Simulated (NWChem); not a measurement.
|  | SMILES | formula | geometry optimised at |
|---|---|---|---|
| A | O=C(O)C(C)(C)C | C5H10O2 | PBE0/def2-SVP |
| B | C[SiH](C)C | C3H10Si | PBE0/def2-SVP |
| C | C1=C[C@H]2CC[C@@H]1C2 | C7H10 | PBE-D3(BJ)/def2-SVP |
| D | [Si](F)F | SiF2, singlet | PBE-D3(BJ)/def2-SVP |

### Question
Rank by dipole moment, lowest first, as NWChem gives it at B3LYP/6-31G*. Flexible species stand in one conformer each, which need not be the lowest.

### Answer
C (0.24 D), B (0.62 D), D (1.17 D), A (1.56 D)
